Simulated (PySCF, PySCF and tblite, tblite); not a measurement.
# C6H8N2S: conformers and averaged spectra, part 2 of 2

PySCF and tblite. Atoms count from 0. The steps go on from the part before.

## 6. Shieldings, conformer 3: PBE0/pcSseg-1 in cyclohexane

Job settings and geometry (Å):

```
{"job": {"xc": "PBE0", "basis": "pcSseg-1", "solvent": "cyclohexane", "kind": "nmr", "pop": false}, "charge": 0, "multiplicity": 1}
C      2.341996     0.852935     0.224784
C      2.464631    -0.229581    -0.517793
C      1.401952    -1.267776    -0.745954
C      0.077298    -0.883144    -0.189337
N     -0.349697    -1.351813     0.951417
S     -1.822418    -0.739017     1.299332
C     -1.817938     0.181365    -0.194446
C     -2.930136     1.060299    -0.609363
N     -0.729648    -0.022454    -0.855036
H      1.429633     1.092668     0.744336
H      3.153669     1.549707     0.345544
H      3.398189    -0.441891    -1.022997
H      1.716864    -2.206811    -0.283492
H      1.292082    -1.426669    -1.822056
H     -2.694896     1.507277    -1.571583
H     -3.853807     0.489182    -0.690651
H     -3.084774     1.847754     0.126990
```

The log of the run:

```text
coarse grid: 15224 points
cycle   1  E = -740.4125330335  dE =  1.582e+00  |g| = 4.935e-01  |ddm| = 4.032e+00
cycle   2  E = -740.3670753434  dE =  4.546e-02  |g| = 6.835e-01  |ddm| = 1.003e+00
cycle   3  E = -740.4676792261  dE = -1.006e-01  |g| = 1.347e-01  |ddm| = 6.290e-01
cycle   4  E = -740.4716248889  dE = -3.946e-03  |g| = 3.942e-02  |ddm| = 1.378e-01
cycle   5  E = -740.4719714718  dE = -3.466e-04  |g| = 1.428e-02  |ddm| = 4.619e-02
cycle   6  E = -740.4720157790  dE = -4.431e-05  |g| = 4.690e-03  |ddm| = 1.724e-02
cycle   7  E = -740.4720202700  dE = -4.491e-06  |g| = 1.576e-03  |ddm| = 4.814e-03
final grid: 143960 points
cycle   8  E = -740.5254873530  dE = -3.806e-05  |g| = 9.650e-03  |ddm| = 3.634e-02
cycle   9  E = -740.5254706628  dE =  1.669e-05  |g| = 1.269e-02  |ddm| = 1.973e-02
cycle  10  E = -740.5255094603  dE = -3.880e-05  |g| = 1.490e-03  |ddm| = 1.276e-02
cycle  11  E = -740.5255100068  dE = -5.464e-07  |g| = 3.600e-04  |ddm| = 1.716e-03
cycle  12  E = -740.5255100291  dE = -2.228e-08  |g| = 1.730e-04  |ddm| = 3.803e-04
cycle  13  E = -740.5255100353  dE = -6.237e-09  |g| = 3.644e-05  |ddm| = 1.527e-04
cycle  14  E = -740.5255100356  dE = -2.574e-10  |g| = 1.959e-05  |ddm| = 5.198e-05
converged SCF energy = -740.5255100356

GIAO shielding tensors (ppm)
atom      isotropic    diamagn.    paramagn.     s11        s22        s33       span
  0 C       65.003     256.349    -191.346    -47.203     72.960    169.251    216.454
  1 C       41.074     255.093    -214.020    -76.116     42.650    156.686    232.802
  2 C      145.601     246.520    -100.919    134.299    140.691    161.814     27.515
  3 C       10.565     258.915    -248.349    -57.790     15.482     74.004    131.794
  4 N      -48.015     331.840    -379.854   -244.212    -78.444    178.612    422.824
  5 S       69.941    1059.235    -989.294   -163.114    180.569    192.368    355.483
  6 C      -11.401     266.710    -278.111    -95.502    -29.337     90.637    186.138
  7 C      167.047     246.828     -79.781    148.383    161.302    191.456     43.073
  8 N      -70.036     334.047    -404.084   -284.690   -107.999    182.579    467.269
  9 H       27.336      34.481      -7.145     24.215     25.553     32.241      8.025
 10 H       26.237      28.471      -2.234     24.170     25.358     29.183      5.013
 11 H       25.237      28.267      -3.030     23.977     24.924     26.810      2.833
 12 H       27.795      29.003      -1.208     23.429     27.561     32.395      8.966
 13 H       27.741      29.752      -2.011     24.000     26.886     32.338      8.337
 14 H       28.553      28.683      -0.130     23.276     27.768     34.616     11.341
 15 H       28.685      26.735       1.950     24.178     27.374     34.503     10.325
 16 H       28.690      28.157       0.533     24.350     27.336     34.383     10.033
```

It took 53 s on 1 thread of Arm Neoverse N1, shared host; peak memory 1.1 GiB.

In short: HOMO -7.51 eV, LUMO -1.08 eV; dipole 2.17 D.

## 7. Averages: properties at PBE0/pcSseg-1 in cyclohexane

Job settings and geometry (Å):

```
{"job": {"study": "conf", "smiles": "C=CCc1nsc(C)n1", "search": {"seed": 2060, "n_embed": 90, "ff_keep": 18, "window": 3.0, "nmax": 10, "temps": [200, 250, 298.15, 350, 400], "t_ref": 298.15, "order": 0.001}, "level": {"nmr": {"xc": "PBE0", "basis": "pcSseg-1", "solvent": "cyclohexane"}}, "kind": "conf"}, "charge": 0, "multiplicity": 1}
C      2.341996     0.852935     0.224784
C      2.464631    -0.229581    -0.517793
C      1.401952    -1.267776    -0.745954
C      0.077298    -0.883144    -0.189337
N     -0.349697    -1.351813     0.951417
S     -1.822418    -0.739017     1.299332
C     -1.817938     0.181365    -0.194446
C     -2.930136     1.060299    -0.609363
N     -0.729648    -0.022454    -0.855036
H      1.429633     1.092668     0.744336
H      3.153669     1.549707     0.345544
H      3.398189    -0.441891    -1.022997
H      1.716864    -2.206811    -0.283492
H      1.292082    -1.426669    -1.822056
H     -2.694896     1.507277    -1.571583
H     -3.853807     0.489182    -0.690651
H     -3.084774     1.847754     0.126990
```

The log of the run:

```text
conformer  sym    E(xTB)   E(DFT)   G(298.15 K)  weight  dipole/D
    1     C1      0.000    0.000    0.045   0.3569    2.371
    2     C1      0.171    0.258    0.237   0.2580    2.297
    3     C1      0.909    0.174    0.000   0.3851    2.170

mean shielding (ppm) by class
class atoms           200 K      250 K   298.15 K      350 K      400 K
  0 C  0             64.106     64.072     64.048     64.027     64.012
  1 C  1             41.646     41.644     41.642     41.642     41.642
  2 C  2            144.002    143.983    143.967    143.953    143.941
  3 C  3             10.304     10.298     10.293     10.289     10.286
  4 N  4            -42.933    -42.864     -42.81    -42.761    -42.722
  5 S  5             71.448     71.299     71.199     71.122     71.065
  6 C  6            -11.649    -11.647    -11.645    -11.644    -11.644
  7 C  7            167.063    167.066    167.067    167.069     167.07
  8 N  8            -67.172    -67.179     -67.18    -67.177    -67.173
  9 H  9             26.566     26.551     26.539     26.529     26.521
 10 H  10            26.269      26.27      26.27     26.271     26.271
 11 H  11            25.212     25.218     25.222     25.225     25.228
 12 H  12,13         27.801     27.801     27.802     27.802     27.802
 13 H  14,15,16      28.664     28.665     28.665     28.666     28.666
```

Run time: 2.8 min. Hardware: 1 thread of Arm Neoverse N1, shared host. This counts the runs that the step sums up.

The search (ETKDG and KDG, MMFF94s, GFN2-xTB) embedded 90 structures, kept 3 distinct ones after the force field and 3 after xTB; 3 were carried on (window 3.0 kcal/mol at the search's own energies). Energies: PBE0/pcSseg-1 in cyclohexane with D3(BJ).

Conformer by conformer (298 K):

```
no.  group  mirror pair  ΔE xTB  ΔE DFT    ΔG  weight (%)  μ (D)  C0–C1–C2–C3 (°)  C1–C2–C3–N4 (°)     A, B, C (GHz)
  1     C1          yes    0.00    0.00  0.04        35.7   2.37              115             -110  2.99, 0.85, 0.74
  2     C1          yes    0.17    0.26  0.24        25.8   2.30              113               89  2.86, 0.88, 0.74
  3     C1          yes    0.91    0.17  0.00        38.5   2.17                8             -100  2.71, 0.96, 0.84
```

Energies in kcal/mol. ΔG holds xTB vibrations and rotation, symmetry numbers and mirror pairs.

Weights (%) by temperature:

```
no.  200 K  250 K  298 K  350 K  400 K
  3   40.4   39.3   38.5   37.8   37.2
  1   37.8   36.5   35.7   35.1   34.7
  2   21.8   24.2   25.8   27.1   28.1
```

Other ways of weighting, at the same temperature:

```
                                  scheme    3   1   2  mean μ (D)
                         DFT free energy   39  36  26        2.27
            DFT energy, symmetry counted   31  42  27        2.29
                        DFT energy alone   31  42  27        2.29
            xTB energy, symmetry counted   11  51  38        2.32
                         xTB free energy   15  47  39        2.31
                   lowest conformer only  100   0   0        2.17
                           equal weights   33  33  33        2.28
conformers found from three starts alone   60   0  40        2.22
```

Shifts against references run at the same level (¹³C TMS 187.3, ¹⁵N NH3 268.9, ¹H TMS 31.71 ppm of shielding), by class of atoms, at 298 K:

```
        atoms                                          environment   no. 3   no. 1   no. 2  average
           C6  substituted aromatic carbon next to a ring nitrogen   198.7   199.2   198.9    198.9
           C3  substituted aromatic carbon next to a ring nitrogen   176.7   177.1   177.2    177.0
           C1                                            alkene CH   146.2   145.0   145.7    145.6
           C0                                 terminal =CH2 carbon   122.3   123.5   124.4    123.2
           C2                          sp3 CH2 on an aromatic ring    41.7    44.5    44.1     43.3
           C7                    methyl carbon on an aromatic ring    20.2    20.3    20.1     20.2
          H11                             hydrogen on an alkene CH    6.47    6.63    6.30     6.48
          H10                   hydrogen on a terminal =CH2 carbon    5.47    5.41    5.42     5.44
           H9                   hydrogen on a terminal =CH2 carbon    4.37    5.63    5.72     5.17
     H12, H13           hydrogen on an sp3 CH2 on an aromatic ring    3.94    3.88    3.89     3.90
H14, H15, H16      hydrogen on a methyl carbon on an aromatic ring    3.06    3.04    3.01     3.04
           N8                   pyridine-type nitrogen of an azole   339.0   333.1   336.1    336.1
           N4                   pyridine-type nitrogen of an azole   317.0   308.0   309.1    311.8
           S5                                 aromatic ring sulfur  70 (σ)  76 (σ)  67 (σ)   71 (σ)
```

Effective distances for nuclear Overhauser effects, ⟨r⁻⁶⟩^(−1/6) over all pairs of two classes (Å): H9···H10 1.83; H10···H11 2.44; H11···H12 2.60; H9···H12 2.86; H9···H11 3.06; H10···H12 3.95.

## 8. Outcome

This closing draws on all 2 parts.

```
                                          quantity                                                value
                                        conformers  3; the first in weight is no. 3 (C1), 39 % at 298 K
                           root-mean-square dipole                                               2.28 D
averaged ¹³C shifts (PBE0/pcSseg-1 in cyclohexane)           198.9, 177.0, 145.6, 123.2, 43.3, 20.2 ppm
 averaged ¹H shifts (PBE0/pcSseg-1 in cyclohexane)                     6.48, 5.44, 5.17, 3.90, 3.04 ppm
```

At 298 K conformer 3 holds 39 % of the ensemble (40 % at 200 K, 37 % at 400 K). It is not the lowest in DFT energy (no. 1 is): thermal terms favour it. Among conformers over 5 %, H9 differs by 1.35 ppm, while the average moves by 0.04 ppm from 200 to 400 K.
